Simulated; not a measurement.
**BeSnP2 (II-IV-V2 ordering on wurtzite lattice): Wannier inputs, tried as typed**

Which of these Wannier inputs for BeSnP2 (II-IV-V2 ordering on wurtzite lattice) end well? Each is run as it stands.

Computed with an electronic-structure code (plane waves, PAW; the settings change from run to run, as each input shows, unless a step's input says otherwise).

1 further run of the same task is left out (it didn't finish).

## Step 1: The structure to begin with

The structure is trigonal, space group P3m1 (No. 156). The conventional cell has a = 3.818 Å, b = 3.818 Å, c = 6.366 Å, α = 90.00°, β = 90.00°, γ = 120.00°. Be (site symmetry 3m) is surrounded by 4 P at 2.25 to 2.27 Å. Sn (site symmetry 3m) is surrounded by 4 P at 2.46 to 2.51 Å. P (site symmetry 3m) has 1 Be at 2.27 Å and 3 Sn at 2.51 Å as nearest neighbours. P (site symmetry 3m) has 3 Be at 2.25 Å and 1 Sn at 2.46 Å as nearest neighbours.

As a file:

```xyz
4
Lattice="3.8179 0.0000 0.0000 -1.9089 3.3064 0.0000 0.0000 0.0000 6.3664" Properties=species:S:1:pos:R:3 pbc="T T T"
Be    0.0000    2.2042   -0.1376
Sn    1.9089    1.1021    3.3413
P     0.0000    2.2042    2.1347
P     1.9089    1.1021    5.8029
```

Cell and atoms come from an earlier r2SCAN relaxation. No run includes spin-orbit coupling, which matters for Sn.

## Step 2: Run 1

Input file input.yaml:

```yaml
crystal:
  lattice:
    - [3.8178642049, 0.0, 0.0]
    - [-1.9089321025, 3.3063673896, 0.0]
    - [0.0, 0.0, 6.3664146331]
  atoms:
    - { symbol: Be, position: [0.3333333333, 0.6666666667, -0.0216146057] }
    - { symbol: Sn, position: [0.6666666667, 0.3333333333, 0.5248335831] }
    - { symbol: P, position: [0.3333333333, 0.6666666667, 0.3352987863] }
    - { symbol: P, position: [0.6666666667, 0.3333333333, 0.9114822364] }
kpoints:
  mp_grid: { grid: [6, 6, 4] }
  band_path:
    path:
      - [[0.0, 0.0, 0.0], [0.5, -1.824460599259e-17, 3.786360919468e-30], [0.3333333333333, 0.3333333333333, 2.899530444739e-19], [0.0, 0.0, 0.0], [1.249085818763e-36, 1.239288872719e-35, 0.5], [0.5, -1.816636856067e-17, 0.5], [0.3333333333333, 0.3333333333333, 0.5], [1.249085818763e-36, 1.239288872719e-35, 0.5]]
      - [[0.5, -1.816636856067e-17, 0.5], [0.5, -1.824460599259e-17, 3.786360919468e-30]]
      - [[0.3333333333333, 0.3333333333333, 0.5], [0.3333333333333, 0.3333333333333, 2.899530444739e-19]]
    npoints: 10
hamiltonian:
  xc: pbe
scf:
  occupations: { method: fixed }
  n_extra_bands: 8
output:
  forces: false
  stress: false
  eigenvalues: true
  wannier:
    kmesh: [6, 6, 4]
    projections:
      - { species: Sn, l: s, shell: 5 }
      - { species: Be, l: s, shell: 2 }
      - { species: P, l: p, shell: 3 }
    minimise: true
    write_hr: true
    conv_tol: 1.0e-08
    max_iter: 3000
    disentanglement: { window: [-2.64, 20.02], frozen_window: [0.36, 8.82] }
  write_density: true
  write_potential: true
  elf: true
  volumetric_format: npy
```

The run is started by

```sh
$ dft run input.yaml --threads 4 --pin off --max-ram 3686MiB --backend cpu --events-out ev --progress --plain --runs-dir out
```

Log:

```text
Warning: RAYON_NUM_THREADS=4 ignored (pool sized by the plan → 4); use --threads N
scf.n_extra_bands = 8 over 13 filled bands (N_el = 26.0): the run solves 21 bands
Engine: dft, aarch64-unknown-linux-gnu
Pseudopotentials: kind: paw
Pseudopotential: Be, paw, valence charge 2, recommended cutoff 420 eV (normal), Be.paw
Pseudopotential: Sn, paw, valence charge 14, recommended cutoff 420 eV (normal), Sn.paw
Pseudopotential: P, paw, valence charge 5, recommended cutoff 420 eV (normal), P.paw
Functional definition: PBE
  parameter kappa = 0.804
  parameter beta = 0.06672455060314922
  exchange = pbe_x(kappa = kappa, mu = beta*pi^2/3)
  correlation = pbe_c(beta = beta)
Crystal: 4 atoms, lattice volume = 80.365 Å³
Basis set: ecut = 420 eV, 1581 PW (Γ)
Bands: 21, of which v1, the nominal top of the filled ones, is band 13 counted from 1 (12 counted from 0)
Symmetry: 6 space group operations
Space group: P3m1 (ITA 156), of the structure as read, at distance tolerance 4.3e-5 Å
k-points: 24 of 144 (time reversal used)
Non-local potential: Be, projectors of the file, l = 0: 2, l = 1: 2, l = 2: 1
Non-local potential: Sn, projectors of the file, l = 0: 2, l = 1: 2, l = 2: 2, l = 3: 2
Non-local potential: P, projectors of the file, l = 0: 2, l = 1: 2, l = 2: 2
PAW form: soft (Blöchl's): semilocal exchange-correlation on the pseudo side does not see the compensation charge
PAW one-centre angular grid: Be, 110 points (default); XC on 64 Gauss nodes
PAW one-centre angular grid: Sn, 590 points (default); XC on 64 Gauss nodes
PAW one-centre angular grid: P, 110 points (default); XC on 64 Gauss nodes
Initial density: superposition of atomic densities (neutral atoms: chi_scale 0, normalization atom), corrected by the library's trained network
Initial wavefunctions: pseudopotential atomic-orbital guess
Functional: x = pbe(κ = 0.804, μ = 0.2195149727645171), c = pbe(β = 0.06672455060314922)
SCF iter   1: F=—  HF=-7628.865673 eV  |F-HF|=—  |Δ(HF+E_count)|=         —  Δρ=1.78e-3  dr2=7.35e-3  ethr=1.77e-3  ⟨swp⟩=5.5  Hψ=2385  notcnv=0  defer=139
preconditioner: auto → Resta (q_TF=auto, 2.261 Å⁻¹)  ε∞=3.7  [insulator: Δε(μ)=0.714 eV  Ē_g=10.094 eV  n_scr=22 (ndim 8)  ℏωp=16.6 eV  f_vac=0.002  ε∞_Penn≈3.7]
SCF iter   2: F=—  HF=-7628.863489 eV  |F-HF|=—  |Δ(HF+E_count)|=   2.18e-3  Δρ=1.02e-3  dr2=1.49e-3  ethr=2.83e-5  ⟨swp⟩=3.4  Hψ=1088  notcnv=0  defer=143
SCF iter   3: F=—  HF=-7628.863367 eV  |F-HF|=—  |Δ(HF+E_count)|=   1.22e-4  Δρ=3.61e-4  dr2=1.57e-4  ethr=5.74e-6  ⟨swp⟩=3.0  Hψ=750  notcnv=0  defer=143
SCF iter   4: F=—  HF=-7628.863406 eV  |F-HF|=—  |Δ(HF+E_count)|=   3.88e-5  Δρ=1.23e-4  dr2=1.69e-5  ethr=6.02e-7  ⟨swp⟩=2.4  Hψ=706  notcnv=0  defer=142
SCF iter   5: F=—  HF=-7628.863417 eV  |F-HF|=—  |Δ(HF+E_count)|=   1.04e-5  Δρ=3.31e-5  dr2=1.54e-6  ethr=6.50e-8  ⟨swp⟩=2.0  Hψ=632  notcnv=0  defer=139
SCF iter   6: F=—  HF=-7628.863418 eV  |F-HF|=—  |Δ(HF+E_count)|=   1.25e-6  Δρ=9.36e-6  dr2=1.16e-7  ethr=5.92e-9  ⟨swp⟩=2.1  Hψ=638  notcnv=0  defer=139
SCF iter   7: F=-7628.863418 eV  HF=-7628.863418 eV  |F-HF|=2.74e-9  |Δ(HF+E_count)|=   9.13e-8  Δρ=2.83e-6  dr2=4.99e-9  ethr=3.85e-10  ⟨swp⟩=11.6  Hψ=2979  notcnv=0
SCF 1 converged in 7 iterations: F = -7628.863418 eV  dr2 = 4.99e-9
NSCF: frozen V_eff on 93 k-points
NSCF: frozen V_eff on 26 k-points
the Wannier pass solved 26 of the 144 points of its mesh, and has the states at the others by symmetry: states obtained by the crystal's operations at points that were solved too leave a residual of 1.77e-13 eV (read by the count's bands and the next), within 5.56e-6 eV
NSCF: frozen V_eff on 26 k-points
the Wannier pass solved 26 of the 144 points of its mesh, and has the states at the others by symmetry: states obtained by the crystal's operations at points that were solved too leave a residual of 1.94e-13 eV (read by the count's bands and the next), within 5.56e-6 eV
NSCF: frozen V_eff on 26 k-points
the Wannier pass solved 26 of the 144 points of its mesh, and has the states at the others by symmetry: states obtained by the crystal's operations at points that were solved too leave a residual of 3.40e-13 eV (read by the count's bands and the next), within 5.56e-6 eV
SCF converged after 7 iterations
Free energy (F): -7628.863418 eV
Harris-Foulkes:  -7628.863418 eV  (|F-HF|=2.74e-9)
Internal energy: -7628.863418 eV  (E = F + TS)
E sigma→0 (E₀):  -7628.863418 eV
Fermi energy:    7.356973 eV
--- Per-component energies (eV) ---
  E_band       = -112.741804
  E_kinetic    = 346.081693
  E_local      = -1467.807780  (includes V_loc(G=0)·N_el)
  E_nonlocal   = 41.184387
  E_hartree    = 790.591561
  E_xc         = -523.479686
  E_vxc        = -236.270961  (∫ρ·V_xc dr)
  E_paw        = -5337.975345  (= ΣΔE_a)
  E_vpaw       = -377.113476  (= ΣTr[D̂ρ^β])
  E_aug_tail   = 0.000005  (compensation charges beyond the density's cutoff)
  E_ewald      = -1477.458254
  E_smearing   = -0.000000  (= −TS)
  E_closure    = -0.000000  (closes the sum)
  Σ components = -7628.863418   (vs F -7628.863418, Δ=0.00e0)
--- Band table (eV; the first three rows and the last of 24) ---
  k-point 0: bands = ["-14.5654", "-14.5654", "-14.5316", "-14.4684", "-14.4684", "-5.7044", "-2.9119", "0.1443", "5.8162", "5.8162", "6.7565", "7.3570", "7.3570", "8.0179", "10.0864", "10.4334", "10.4334", "11.4118", "12.7412", "12.7412", "14.8240"]
  k-point 1: bands = ["-14.5654", "-14.5654", "-14.5313", "-14.4684", "-14.4684", "-5.6099", "-3.3240", "0.9935", "5.1540", "5.9321", "5.9321", "7.1394", "7.1394", "8.8338", "10.6082", "10.6082", "10.7268", "11.1152", "12.4079", "12.4079", "15.3670"]
  k-point 2: bands = ["-14.5654", "-14.5654", "-14.5310", "-14.4684", "-14.4684", "-5.4943", "-3.6798", "2.3733", "3.4572", "6.0983", "6.0983", "6.8799", "6.8799", "9.1457", "10.7322", "10.8278", "10.8278", "11.6137", "12.0538", "12.0538", "15.3684"]
  k-point 23: bands = ["-14.5758", "-14.5346", "-14.4954", "-14.4821", "-14.4782", "-3.0659", "-2.4857", "-0.5019", "2.4455", "2.5282", "3.8365", "5.2530", "5.6608", "8.5799", "9.7307", "10.3598", "12.7449", "13.0760", "14.5134", "14.5999", "15.2510"]
Error: a combination of the trial orbitals is all but absent from the optimal subspace at ik = 56: its weight there is 1.8e-15 of the largest combination's or less, which the computation cannot tell from zero, so that the projections give no starting gauge (the trial orbitals are those of output.wannier.projections, and ik = 56 is k-point 57 of the .win and .amn files); move output.wannier.disentanglement.frozen_window, whose bands are always kept in the subspace
```

Run time: 9.8 s. Hardware: 4 threads of Arm Neoverse V1, shared host; peak memory 0.45 GiB.

**Diagnosis.** It ended in an error. Some combination of the trial orbitals has almost no weight, at one k point, in the states chosen from the window. Cure: choose trial orbitals that match the bands, or move the windows as the message advises.

## Step 3: Run 2

Changes to input.yaml since step 2:

```diff
@@ -22,3 +22,3 @@
   occupations: { method: fixed }
-  n_extra_bands: 8
+  n_extra_bands: 16
 output:
@@ -30,5 +30,8 @@
     projections:
+      - { species: P, l: s, shell: 3 }
+      - { species: P, l: p, shell: 3 }
       - { species: Sn, l: s, shell: 5 }
+      - { species: Sn, l: p, shell: 5 }
       - { species: Be, l: s, shell: 2 }
-      - { species: P, l: p, shell: 3 }
+      - { species: Be, l: p, shell: 2 }
     minimise: true
@@ -36,7 +39,3 @@
     conv_tol: 1.0e-08
-    max_iter: 3000
-    disentanglement: { window: [-2.64, 20.02], frozen_window: [0.36, 8.82] }
-  write_density: true
-  write_potential: true
-  elf: true
-  volumetric_format: npy
+    max_iter: 1000
+    disentanglement: { window: [14.02, -0.64] }
```

The run is started by

```sh
$ dft run input.yaml --threads 4 --pin off --max-ram 3686MiB --backend cpu --events-out ev --progress --plain --runs-dir out
```

Log:

```text
Error: invalid value for `output.wannier.disentanglement.window`: [14.02, -0.64] eV must be finite with min < max
```

Wall time 0.05 s (4 threads of Arm Neoverse V1, shared host); peak memory 0.078 GiB.

What is wrong: Refused before any calculation. The outer window runs backwards. Cure: put the lower energy first.

## Step 4: Run 3

Changes to input.yaml since step 3:

```diff
@@ -22,3 +22,3 @@
   occupations: { method: fixed }
-  n_extra_bands: 16
+  n_extra_bands: 8
 output:
@@ -30,8 +30,5 @@
     projections:
-      - { species: P, l: s, shell: 3 }
+      - { species: Sn, l: s, shell: 5 }
+      - { species: Be, l: s, shell: 2 }
       - { species: P, l: p, shell: 3 }
-      - { species: Sn, l: s, shell: 5 }
-      - { species: Sn, l: p, shell: 5 }
-      - { species: Be, l: s, shell: 2 }
-      - { species: Be, l: p, shell: 2 }
     minimise: true
@@ -40,2 +37,2 @@
     max_iter: 1000
-    disentanglement: { window: [14.02, -0.64] }
+    disentanglement: { window: [-18.65, 10.19], frozen_window: [5.17, 10.19] }
```

The run is started by

```sh
$ dft run input.yaml --threads 4 --pin off --max-ram 3686MiB --backend cpu --events-out ev --progress --plain --runs-dir out
```

Log:

```text
Warning: RAYON_NUM_THREADS=4 ignored (pool sized by the plan → 4); use --threads N
scf.n_extra_bands = 8 over 13 filled bands (N_el = 26.0): the run solves 21 bands
[... 10 set-up lines as earlier in the session ...]
Crystal: 4 atoms, lattice volume = 80.365 Å³
Basis set: ecut = 420 eV, 1581 PW (Γ)
Bands: 21, of which v1, the nominal top of the filled ones, is band 13 counted from 1 (12 counted from 0)
[... 2 set-up lines as earlier in the session ...]
k-points: 24 of 144 (time reversal used)
[... 10 set-up lines as earlier in the session ...]
SCF iter   1: F=—  HF=-7628.865673 eV  |F-HF|=—  |Δ(HF+E_count)|=         —  Δρ=1.78e-3  dr2=7.35e-3  ethr=1.77e-3  ⟨swp⟩=5.5  Hψ=2385  notcnv=0  defer=139
preconditioner: auto → Resta (q_TF=auto, 2.261 Å⁻¹)  ε∞=3.7  [insulator: Δε(μ)=0.714 eV  Ē_g=10.094 eV  n_scr=22 (ndim 8)  ℏωp=16.6 eV  f_vac=0.002  ε∞_Penn≈3.7]
SCF iter   2: F=—  HF=-7628.863489 eV  |F-HF|=—  |Δ(HF+E_count)|=   2.18e-3  Δρ=1.02e-3  dr2=1.49e-3  ethr=2.83e-5  ⟨swp⟩=3.4  Hψ=1088  notcnv=0  defer=143
SCF iter   3: F=—  HF=-7628.863367 eV  |F-HF|=—  |Δ(HF+E_count)|=   1.22e-4  Δρ=3.61e-4  dr2=1.57e-4  ethr=5.74e-6  ⟨swp⟩=3.0  Hψ=750  notcnv=0  defer=143
SCF iter   4: F=—  HF=-7628.863406 eV  |F-HF|=—  |Δ(HF+E_count)|=   3.88e-5  Δρ=1.23e-4  dr2=1.69e-5  ethr=6.02e-7  ⟨swp⟩=2.4  Hψ=706  notcnv=0  defer=142
SCF iter   5: F=—  HF=-7628.863417 eV  |F-HF|=—  |Δ(HF+E_count)|=   1.04e-5  Δρ=3.31e-5  dr2=1.54e-6  ethr=6.50e-8  ⟨swp⟩=2.0  Hψ=632  notcnv=0  defer=139
SCF iter   6: F=—  HF=-7628.863418 eV  |F-HF|=—  |Δ(HF+E_count)|=   1.25e-6  Δρ=9.36e-6  dr2=1.16e-7  ethr=5.92e-9  ⟨swp⟩=2.1  Hψ=638  notcnv=0  defer=139
SCF iter   7: F=-7628.863418 eV  HF=-7628.863418 eV  |F-HF|=2.74e-9  |Δ(HF+E_count)|=   9.13e-8  Δρ=2.83e-6  dr2=4.99e-9  ethr=3.85e-10  ⟨swp⟩=11.6  Hψ=2979  notcnv=0
SCF 1 converged in 7 iterations: F = -7628.863418 eV  dr2 = 4.99e-9
NSCF: frozen V_eff on 93 k-points
NSCF: frozen V_eff on 26 k-points
the Wannier pass solved 26 of the 144 points of its mesh, and has the states at the others by symmetry: states obtained by the crystal's operations at points that were solved too leave a residual of 1.77e-13 eV (read by the count's bands and the next), within 5.56e-6 eV
SCF converged after 7 iterations
Free energy (F): -7628.863418 eV
Harris-Foulkes:  -7628.863418 eV  (|F-HF|=2.74e-9)
Internal energy: -7628.863418 eV  (E = F + TS)
E sigma→0 (E₀):  -7628.863418 eV
Fermi energy:    7.356973 eV
--- Per-component energies (eV) ---
  E_band       = -112.741804
  E_kinetic    = 346.081693
  E_local      = -1467.807780  (includes V_loc(G=0)·N_el)
  E_nonlocal   = 41.184387
  E_hartree    = 790.591561
  E_xc         = -523.479686
  E_vxc        = -236.270961  (∫ρ·V_xc dr)
  E_paw        = -5337.975345  (= ΣΔE_a)
  E_vpaw       = -377.113476  (= ΣTr[D̂ρ^β])
  E_aug_tail   = 0.000005  (compensation charges beyond the density's cutoff)
  E_ewald      = -1477.458254
  E_smearing   = -0.000000  (= −TS)
  E_closure    = -0.000000  (closes the sum)
  Σ components = -7628.863418   (vs F -7628.863418, Δ=0.00e0)
--- Band table (eV; the first three rows and the last of 24) ---
  k-point 0: bands = ["-14.5654", "-14.5654", "-14.5316", "-14.4684", "-14.4684", "-5.7044", "-2.9119", "0.1443", "5.8162", "5.8162", "6.7565", "7.3570", "7.3570", "8.0179", "10.0864", "10.4334", "10.4334", "11.4118", "12.7412", "12.7412", "14.8240"]
  k-point 1: bands = ["-14.5654", "-14.5654", "-14.5313", "-14.4684", "-14.4684", "-5.6099", "-3.3240", "0.9935", "5.1540", "5.9321", "5.9321", "7.1394", "7.1394", "8.8338", "10.6082", "10.6082", "10.7268", "11.1152", "12.4079", "12.4079", "15.3670"]
  k-point 2: bands = ["-14.5654", "-14.5654", "-14.5310", "-14.4684", "-14.4684", "-5.4943", "-3.6798", "2.3733", "3.4572", "6.0983", "6.0983", "6.8799", "6.8799", "9.1457", "10.7322", "10.8278", "10.8278", "11.6137", "12.0538", "12.0538", "15.3684"]
  k-point 23: bands = ["-14.5758", "-14.5346", "-14.4954", "-14.4821", "-14.4782", "-3.0659", "-2.4857", "-0.5019", "2.4455", "2.5282", "3.8365", "5.2530", "5.6608", "8.5799", "9.7307", "10.3598", "12.7449", "13.0760", "14.5134", "14.5999", "15.2510"]
Error: a combination of the trial orbitals is all but absent from the optimal subspace at ik = 56: its weight there is 1.8e-15 of the largest combination's or less, which the computation cannot tell from zero, so that the projections give no starting gauge (the trial orbitals are those of output.wannier.projections, and ik = 56 is k-point 57 of the .win and .amn files); move output.wannier.disentanglement.frozen_window, whose bands are always kept in the subspace
```

Wall time 4.5 s (4 threads of Arm Neoverse V1, shared host); peak memory 0.38 GiB.

Diagnosis: The run stopped with an error. Some combination of the trial orbitals has almost no weight, at one k point, in the states chosen from the window. Fix: choose trial orbitals that match the bands, or move the windows as the message advises.

## Step 5: Summary

| run | settings | ended | fault | time |
| --- | --- | --- | --- | --- |
| 1 | PBE, 8 functions, 6×6×4, window -2.64 to 20.02 eV, frozen 0.36 to 8.82 eV | stopped by an error | some combination of the trial orbitals has almost no weight, at one k point, in the states chosen from the window | 9.8 s |
| 2 | PBE, 16 functions, 6×6×4, window 14.02 to -0.64 eV | refused | the outer window runs backwards | 0.05 s |
| 3 | PBE, 8 functions, 6×6×4, window -18.65 to 10.19 eV, frozen 5.17 to 10.19 eV | stopped by an error | some combination of the trial orbitals has almost no weight, at one k point, in the states chosen from the window | 4.5 s |

2 stopped by an error, 1 refused. No run passed without a fault or warning, so no result is quoted.
